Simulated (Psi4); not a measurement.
**As2 (SMILES [As]#[As]): BP86/6-31G (sweep point 3)**

What is the energy change on altering one bond length of As2 at BP86/6-31G (sweep point 3)? The job is set up through a Python script.

The results are computed with Psi4 1.11.

## Step 1: The structure to begin with

The species is As2 (2 atoms), meant as a singlet with charge 0. As SMILES, `[As]#[As]`. The shape is that of a PBE0-D4/def2-TZVP optimisation.

Bond lengths: As1–As2 2.089 Å.

## Step 2: The energy at BP86/6-31G (sweep point 3)

Input file job.py:

```python
import psi4

psi4.set_memory('1600 MB')
psi4.set_num_threads(1)
psi4.set_output_file('output.dat', False)

mol = psi4.geometry("""
0 1
As     0.000000     0.000000     0.002480
As     0.000000     0.000000     2.091490
symmetry c1
""")

psi4.set_options({
    'basis': '6-31G',
    'reference': 'rks',
    'puream': True,
    'scf_type': 'pk',
    'dft_radial_points': 99,
    'dft_spherical_points': 590,
})

e_tot, wfn = psi4.energy('bp86', return_wfn=True)
print(f'bp86 energy: {e_tot:.10f} Eh')
for k, v in sorted(psi4.core.scalar_variables().items()):
    print(f'{k:45s} {v:18.10f}')
```

Run with:

```sh
$ python job.py
```

output.dat:

```text
[...]
  Running in c1 symmetry.
[...]
  Nuclear repulsion =  275.859848645832244
[...]
  Multiplicity = 1
[...]
  Nalpha       = 33
  Nbeta        = 33
[...]
    Number of basis functions: 54
[...]
   @RKS iter   1: -4469.65561186867581   -4.00414e+00   6.63547e-02 DIIS/ADIIS
[...]
   @RKS iter   6: -4471.56635048853786   -1.26487e-07   8.88804e-07 DIIS
[...]
    Orbital Energies [Eh]
    ---------------------
    Doubly Occupied:
       1A   -424.163291     2A   -424.163254     3A    -53.174992
       4A    -53.174917     5A    -47.559671     6A    -47.559671
       7A    -47.559663     8A    -47.559663     9A    -47.558725
      10A    -47.558707    11A     -6.710295    12A     -6.710142
      13A     -4.813821    14A     -4.813821    15A     -4.813727
      16A     -4.813727    17A     -4.813106    18A     -4.811737
      19A     -1.470793    20A     -1.464184    21A     -1.464184
      22A     -1.463904    23A     -1.463904    24A     -1.463795
      25A     -1.463795    26A     -1.462312    27A     -1.462312
      28A     -1.461559    29A     -0.634349    30A     -0.439323
      31A     -0.252557    32A     -0.252386    33A     -0.252386
[...]
  @RKS Final Energy: -4471.56635048853786
   => Energetics <=
    Nuclear Repulsion Energy =            275.8598486458322441
    One-Electron Energy =               -6780.3879229078183926
    Two-Electron Energy =                2199.7574235105803382
    DFT Exchange-Correlation Energy =    -166.7956997371316561
    Empirical Dispersion Energy =           0.0000000000000000
    VV10 Nonlocal Energy =                  0.0000000000000000
    Total Energy =                      -4471.5663504885378643
[...]
 Multipole Moments:
 ------------------------------------------------------------------------------------
     Multipole            Electronic (a.u.)      Nuclear  (a.u.)        Total (a.u.)
 ------------------------------------------------------------------------------------
 L = 1.  Multiply by 2.5417464519 to convert [e a0] to [Debye]
 Dipole X            :         -0.0000000            0.0000000           -0.0000000
 Dipole Y            :          0.0000000            0.0000000            0.0000000
 Dipole Z            :         -0.0000000            0.0000000           -0.0000000
 Magnitude           :                                                    0.0000000
[...]
```

The script printed:

```text
bp86 energy: -4471.5663504885 Eh
CURRENT ENERGY                                  -4471.5663504885
CURRENT REFERENCE ENERGY                        -4471.5663504885
DD SOLVATION ENERGY                                 0.0000000000
DFT FUNCTIONAL TOTAL ENERGY                     -4471.5663504885
DFT TOTAL ENERGY                                -4471.5663504885
DFT VV10 ENERGY                                     0.0000000000
DFT XC ENERGY                                    -166.7956997371
GRID ELECTRONS ALPHA                               32.9999999471
GRID ELECTRONS BETA                                32.9999999471
GRID ELECTRONS TOTAL                               65.9999998942
NUCLEAR REPULSION ENERGY                          275.8598486458
ONE-ELECTRON ENERGY                             -6780.3879229078
PCM POLARIZATION ENERGY                             0.0000000000
PE ENERGY                                           0.0000000000
SCF ITERATION ENERGY                            -4471.5663504885
SCF ITERATIONS                                      6.0000000000
SCF TOTAL ENERGY                                -4471.5663504885
TWO-ELECTRON ENERGY                              2199.7574235106
XC GRID RADIAL POINTS                              99.0000000000
XC GRID SPHERICAL POINTS                          590.0000000000
XC GRID TOTAL POINTS                           105766.0000000000
```

It took 4.2 s on 1 thread of Intel Xeon at 2.70GHz, shared host; peak memory 0.35 GiB.

## Step 3: The distorted shape

Input file job.py:

```python
import psi4

psi4.set_memory(1600000000)
psi4.set_num_threads(1)
psi4.core.set_output_file('run.log', False)

m = psi4.geometry("""
0 1
As     0.000000     0.000000    -0.415310
As     0.000000     0.000000     2.091490
units angstrom
symmetry c1
""")

psi4.set_options({
    'basis': '6-31G',
    'reference': 'rks',
    'puream': True,
    'scf_type': 'pk',
    'dft_radial_points': 99,
    'dft_spherical_points': 590,
})

result, w = psi4.energy("bp86", return_wfn=True)
print(f'bp86 energy: {result:.10f} Eh')
for k, v in sorted(psi4.core.scalar_variables().items()):
    print(f'{k:45s} {v:18.10f}')
```

Run with:

```sh
$ python job.py
```

run.log:

```text
[...]
  Running in c1 symmetry.
[...]
  Nuclear repulsion =  229.884307651041212
[...]
  Multiplicity = 1
[...]
  Nalpha       = 33
  Nbeta        = 33
[...]
    Number of basis functions: 54
[...]
   @RKS iter   1: -4469.62850286816501   -4.38178e+00   6.63187e-02 DIIS/ADIIS
[...]
   @RKS iter   7: -4471.54012504439197   -3.25872e-09   2.84636e-08 DIIS
[...]
    Orbital Energies [Eh]
    ---------------------
    Doubly Occupied:
       1A   -424.175282     2A   -424.175266     3A    -53.183955
       4A    -53.183920     5A    -47.568922     6A    -47.568922
       7A    -47.568918     8A    -47.568918     9A    -47.568316
      10A    -47.568300    11A     -6.717260    12A     -6.717250
      13A     -4.821052    14A     -4.821052    15A     -4.821047
      16A     -4.821047    17A     -4.818883    18A     -4.818798
      19A     -1.470985    20A     -1.470985    21A     -1.470983
      22A     -1.470983    23A     -1.469862    24A     -1.469612
      25A     -1.469416    26A     -1.469416    27A     -1.469409
      28A     -1.469409    29A     -0.571469    30A     -0.474131
      31A     -0.252453    32A     -0.226530    33A     -0.226530
[...]
  @RKS Final Energy: -4471.54012504439197
   => Energetics <=
    Nuclear Repulsion Energy =            229.8843076510412118
    One-Electron Energy =               -6688.1966050990340591
    Two-Electron Energy =                2153.4421429406907009
    DFT Exchange-Correlation Energy =    -166.6699705370904496
    Empirical Dispersion Energy =           0.0000000000000000
    VV10 Nonlocal Energy =                  0.0000000000000000
    Total Energy =                      -4471.5401250443919707
[...]
 Multipole Moments:
 ------------------------------------------------------------------------------------
     Multipole            Electronic (a.u.)      Nuclear  (a.u.)        Total (a.u.)
 ------------------------------------------------------------------------------------
 L = 1.  Multiply by 2.5417464519 to convert [e a0] to [Debye]
 Dipole X            :         -0.0000000            0.0000000           -0.0000000
 Dipole Y            :          0.0000000            0.0000000            0.0000000
 Dipole Z            :         -0.0000133           -0.0000000           -0.0000133
 Magnitude           :                                                    0.0000133
[...]
```

The script printed:

```text
bp86 energy: -4471.5401250444 Eh
CURRENT ENERGY                                  -4471.5401250444
CURRENT REFERENCE ENERGY                        -4471.5401250444
DD SOLVATION ENERGY                                 0.0000000000
DFT FUNCTIONAL TOTAL ENERGY                     -4471.5401250444
DFT TOTAL ENERGY                                -4471.5401250444
DFT VV10 ENERGY                                     0.0000000000
DFT XC ENERGY                                    -166.6699705371
GRID ELECTRONS ALPHA                               33.0000006608
GRID ELECTRONS BETA                                33.0000006608
GRID ELECTRONS TOTAL                               66.0000013217
NUCLEAR REPULSION ENERGY                          229.8843076510
ONE-ELECTRON ENERGY                             -6688.1966050990
PCM POLARIZATION ENERGY                             0.0000000000
PE ENERGY                                           0.0000000000
SCF ITERATION ENERGY                            -4471.5401250444
SCF ITERATIONS                                      7.0000000000
SCF TOTAL ENERGY                                -4471.5401250444
TWO-ELECTRON ENERGY                              2153.4421429407
XC GRID RADIAL POINTS                              99.0000000000
XC GRID SPHERICAL POINTS                          590.0000000000
XC GRID TOTAL POINTS                           105918.0000000000
```

Run time: 4.2 s. Hardware: 1 thread of Intel Xeon at 2.70GHz, shared host; peak memory 0.34 GiB.

## Step 4: What came out

Level: BP86/6-31G (sweep point 3).

```
                                                           quantity           value
                                          first shape: total energy  -4471.56635 Eh
                                         first shape: dipole moment          0.00 D
                                           first shape: HOMO energy        -6.87 eV
                                           first shape: LUMO energy        -3.52 eV
                                         first shape: HOMO–LUMO gap         3.35 eV
                                      distorted shape: total energy  -4471.54013 Eh
                                     distorted shape: dipole moment          0.00 D
                                       distorted shape: HOMO energy        -6.16 eV
                                       distorted shape: LUMO energy        -4.27 eV
                                     distorted shape: HOMO–LUMO gap         1.89 eV
energy change with the As1–As2 bond stretched from 2.089 to 2.507 Å        0.714 eV
```

**Reading.** With the As1–As2 bond stretched from 2.089 to 2.507 Å the energy rises by 0.71 eV (68.9 kJ/mol). The first shape isn't relaxed at this level, so the change isn't measured from a minimum.
